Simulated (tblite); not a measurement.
**GFN2-xTB run of CH5BN2 (SMILES B1NCN1)**

What is the energy difference between two shapes of CH5BN2 at GFN2-xTB? 

The results are computed with tblite 0.8.0.

16 further runs of the same task are left out: 16 set aside as unsound or not needed.

**1. The molecule**

CH5BN2 has 9 atoms, charge 0, and is taken as a singlet. SMILES: `B1NCN1`. The shape was relaxed beforehand at GFN2-xTB.

Bond lengths: B1–N2 1.416 Å, N2–C3 1.445 Å, B1–N4 1.416 Å, C3–N4 1.445 Å, B1–H5 1.161 Å, N2–H6 1.002 Å, C3–H7 1.100 Å, C3–H8 1.100 Å, N4–H9 1.002 Å. Some angles: B1–N2–C3 89.6°, N2–B1–N4 91.6°, N2–C3–N4 89.2°, B1–N4–C3 89.6°, B1–N2–H6 142.4°, C3–N2–H6 124.7°, N2–B1–H5 134.2°, N4–B1–H5 134.2°, N2–C3–H7 114.0°, N2–C3–H8 114.8°.

**2. Vibrational wavenumbers at GFN2-xTB**

Input file input.xyz:

```xyz
9

B     -0.544888     0.915078    -0.429406
N      0.766250     0.399735    -0.570029
C      0.422152    -0.689191     0.315857
N     -0.909093    -0.140483     0.440983
H     -1.101676     1.838757    -0.858511
H      1.701977     0.664905    -0.812609
H      0.469840    -1.681502    -0.156315
H      0.986516    -0.712246     1.259712
H     -1.702677    -0.641451     0.793119
```

Input file job.py:

```python
import json
import numpy as np
from tblite.interface import Calculator
from tblite.interface import symbols_to_numbers
from ase.data import atomic_masses

symbols = list(map(str, np.loadtxt("input.xyz", skiprows=2, usecols=0, dtype=str, ndmin=1)))
numbers = np.array(symbols_to_numbers(symbols))
positions = np.loadtxt("input.xyz", skiprows=2, usecols=(1, 2, 3), ndmin=2) / 0.529177210903

calculator = Calculator("GFN2-xTB", numbers, positions, charge=0, uhf=0)
calculator.set("verbosity", 0)
calculator.set("accuracy", 0.01)
result = calculator.singlepoint()
h = 0.005  # bohr
n = positions.size
H, D = np.zeros((n, n)), np.zeros((n, 3))
for a in range(n):
    g, d = [], []
    for sign in (1, -1):
        x = positions.ravel().copy()
        x[a] += sign * h
        calculator.update(x.reshape(-1, 3))
        y = calculator.singlepoint()
        g.append(y.get('gradient').ravel())
        d.append(y.get('dipole'))
    H[a], D[a] = (g[0] - g[1]) / (2 * h), (d[0] - d[1]) / (2 * h)
mass = np.repeat(atomic_masses[numbers], 3)
H = (H + H.T) / 2 / np.sqrt(np.outer(mass, mass))
# project out translations and rotations
com = positions - atomic_masses[numbers] @ positions / atomic_masses[numbers].sum()
T = [np.tile(v, len(numbers)) for v in np.eye(3)] + [np.cross(com, v).ravel() for v in np.eye(3)]
U, sv, _ = np.linalg.svd((np.array(T) * np.sqrt(mass)).T)
Q = U[:, (sv > 1e-3 * sv.max()).sum():]
w, V = np.linalg.eigh(Q.T @ H @ Q)
freq = np.sign(w) * np.sqrt(np.abs(w)) * 5140.487
inten = (((Q @ V).T / np.sqrt(mass)) @ D) ** 2
inten = inten.sum(axis=1) * 974.88
print(f"E = {result.get('energy'):.8f} Eh, max gradient {np.abs(result.get('gradient')).max():.2e} Eh/bohr")
print("mode   frequency/cm^-1   IR/(km/mol)")
for i, (v, s) in enumerate(zip(freq, inten), 1):
    print(f"{i:4d} {v:14.2f} {s:14.3f}")
zpe = freq[freq > 0].sum() / 2 / 219474.63
print(f"imaginary modes: {(freq < -10).sum()}, zero-point energy {zpe:.6f} Eh = {zpe * 2625.4996:.4f} kJ/mol")
out = {k: np.asarray(result.get(k)).tolist() for k in ("energy", "gradient", "charges", "dipole", "orbital-energies", "orbital-occupations")}
out.update(symbols=symbols, positions=(positions * 0.529177210903).tolist(), frequencies=freq.tolist(), intensities=inten.tolist(), zpe=zpe)
json.dump(out, open("results.json", "w"))
```

Command:

```console
$ python job.py
```

Standard output:

```text
E = -11.78020885 Eh, max gradient 2.46e-05 Eh/bohr
mode   frequency/cm^-1   IR/(km/mol)
   1         264.77          1.404
   2         309.67        121.974
   3         470.99        142.920
   4         736.68         53.245
   5         828.71         14.914
   6         841.21          4.065
   7        1018.90          0.900
   8        1026.06         11.344
   9        1065.49          2.477
  10        1083.99          0.836
  11        1144.06        124.901
  12        1168.18         19.069
  13        1193.45         12.505
  14        1324.84        111.418
  15        1329.11        117.405
  16        1488.16          5.567
  17        2714.48        186.617
  18        2830.09        101.163
  19        2874.79        115.022
  20        3523.67          6.996
  21        3527.35          0.638
imaginary modes: 0, zero-point energy 0.070087 Eh = 184.0134 kJ/mol
```

It took 0.39 s on 1 thread of Intel Xeon at 2.70GHz, shared host.

**3. The distorted shape: energy and forces at GFN2-xTB**

Input file molecule.xyz:

```xyz
9

B     -0.530020     1.707544    -0.072927
N      0.771980     1.153844    -0.279627
C      0.438180     0.101344     0.673273
N     -0.883420     0.687544     0.864773
H     -1.101520     2.655644    -0.513327
H      1.694580     1.525744    -0.410227
H      0.420000    -1.707100    -0.117100
H      1.054980     0.099644     1.579873
H     -1.711720     0.159344     1.068273
```

Input file script.py:

```python
import json
import numpy as np
from ase.io import read
from tblite.ase import TBLite
from ase.units import Hartree
from ase.units import Debye

molecule = read("molecule.xyz")
start = molecule.get_positions()

molecule.calc = TBLite(
    method="GFN2-xTB",
    charge=0,
    multiplicity=1,
    accuracy=0.1,
    spin_polarization=1.0,
    verbosity=0,
)
print(f"E: {molecule.get_potential_energy() / Hartree:.6f} Eh")
print(f"Dipole: {np.linalg.norm(molecule.get_dipole_moment()) / Debye:.4f} D")
for a, q in zip(molecule, molecule.get_charges()):
    print(f"{a.symbol}{a.index + 1} {q:+.4f}")
print("Forces (eV/angstrom):")
for a, F in zip(molecule, molecule.get_forces()):
    print(f"{a.symbol:<2} {F[0]:11.6f} {F[1]:11.6f} {F[2]:11.6f}")
json.dump(dict(energy=molecule.get_potential_energy(), forces=molecule.get_forces().tolist(), dipole=molecule.get_dipole_moment().tolist(), charges=molecule.get_charges().tolist(),
               symbols=molecule.get_chemical_symbols(), start=start.tolist(), final=molecule.positions.tolist()), open("results.json", "w"))
```

Command:

```console
$ python script.py
```

Standard output:

```text
E: -11.677848 Eh
Dipole: 1.4455 D
B1 +0.2945
N2 -0.2570
C3 +0.0993
N4 -0.2603
H5 -0.0804
H6 +0.1456
H7 -0.1447
H8 +0.0526
H9 +0.1504
Forces (eV/angstrom):
B    -0.319941    0.327141   -0.272012
N    -0.378854   -1.117603    0.809902
C    -0.680372    0.478457   -1.110572
N     0.883140   -0.912419   -0.626115
H     0.386128   -0.504953    0.338073
H     0.132238   -0.192554   -0.118636
H     0.049291    2.787256    1.241553
H    -0.103738   -0.783854   -0.428534
H     0.032109   -0.081469    0.166341
```

Run time: 1.1 s. Hardware: 1 thread of Intel Xeon at 2.70GHz, shared host.

**4. What came out**

Level: GFN2-xTB.

```
                                 quantity         value
                first shape: total energy  -11.78021 Eh
               first shape: dipole moment        1.57 D
                 first shape: HOMO energy      -9.74 eV
                 first shape: LUMO energy      -3.92 eV
               first shape: HOMO–LUMO gap       5.82 eV
    first shape: largest force on an atom    0.001 eV/Å
  first shape: lowest harmonic wavenumber      265 cm⁻¹
 first shape: highest harmonic wavenumber     3527 cm⁻¹
           first shape: zero-point energy  184.0 kJ/mol
            distorted shape: total energy  -11.67785 Eh
           distorted shape: dipole moment        1.45 D
distorted shape: largest force on an atom    3.052 eV/Å
   energy change with the atoms displaced      2.785 eV
```

**Reading.** With the atoms displaced the energy rises by 2.79 eV (64 kcal/mol). All 21 modes (first shape) are real, so the shape is a minimum at this level.
